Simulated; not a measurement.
Working through vertical energies of changing the electron count of CH6O3Si, SMILES OC(O)O[SiH3]

Program: an electronic-structure code, Python API.

Run as a notebook:

**Cell 1**
```python
import dft as az
```

**Cell 2**
```python
BASIS = "def2-SVPD"
XC = "b3lyp"
```

**Cell 3**
```python
def total_energy(molecule, charge=0, unpaired=0):
    calc = molecule.calculation().basis(gaussian=BASIS).functional(XC)
    if charge:
        calc = calc.charge(charge)
    if unpaired:
        calc = calc.spin("collinear", total=unpaired)
    report = calc.run(threads=1).report
    if report["published_state_doubts"]:
        print("  doubts:", report["published_state_doubts"])
    return report["free_energy_ev"]

geometry_ang = [
    ("O", (-1.6408, 0.5021, 0.1396)),
    ("C", (-0.6331, -0.219, 0.6371)),
    ("O", (-1.2358, -1.4241, 1.0588)),
    ("O", (0.3725, -0.5427, -0.3629)),
    ("Si", (1.408, 0.5987, -0.8097)),
    ("H", (-2.4257, -0.0705, 0.1407)),
    ("H", (-0.154, 0.2849, 1.5095)),
    ("H", (-0.8664, -2.0299, 0.3792)),
    ("H", (2.0259, 1.188, 0.4752)),
    ("H", (0.7577, 1.6808, -1.5552)),
    ("H", (2.457, -0.0254, -1.5917)),
]
molecule = az.Crystal.molecule()
for symbol, xyz in geometry_ang:
    molecule = molecule.atom(symbol, xyz)
```

**Cell 4**
```python
parent = total_energy(molecule, 0, 0)
cation = total_energy(molecule, 1, 1)
print(f"E(N)   = {parent:.5f} eV")
print(f"E(N-1) = {cation:.5f} eV  (1 unpaired)")
print(f"vertical ionisation energy {cation - parent:.3f} eV")
anion = total_energy(molecule, -1, 1)
print(f"E(N+1) = {anion:.5f} eV  (1 unpaired)")
print(f"vertical electron affinity {parent - anion:.3f} eV" + ("" if anion < parent else " (unbound in this basis)"))
print(f"fundamental gap IP - EA = {cation + anion - 2 * parent:.3f} eV")
```
Output:
```text
E(N)   = -15147.13255 eV
E(N-1) = -15136.33936 eV  (1 unpaired)
vertical ionisation energy 10.793 eV
E(N+1) = -15145.76052 eV  (1 unpaired)
vertical electron affinity -1.372 eV (unbound in this basis)
fundamental gap IP - EA = 12.165 eV
```

At this unrelaxed geometry removing an electron costs 10.79 eV and an added one is unbound in this basis (by 1.37 eV).

Total energies depend on the basis set; only differences at equal settings carry meaning. The geometry is a force-field or estimated start, not a minimum of this method, and the basis set is short of its limit. All parts are taken at fixed geometry, without zero-point energy. At an unrelaxed start these energies can be a whole eV from those at the minimum, and a small affinity can change sign. b3lyp holds the VWN-RPA fit, as in Gaussian; the form of ORCA and Turbomole is b3lyp5. A negative electron affinity means that the anion is unbound here; its size hangs on the basis and tends to about zero as the basis grows, and so does its part in any gap built on it. Finished in 94 s on 1 thread of Arm Neoverse V2, on a shared host, peak memory 0.76 GiB.
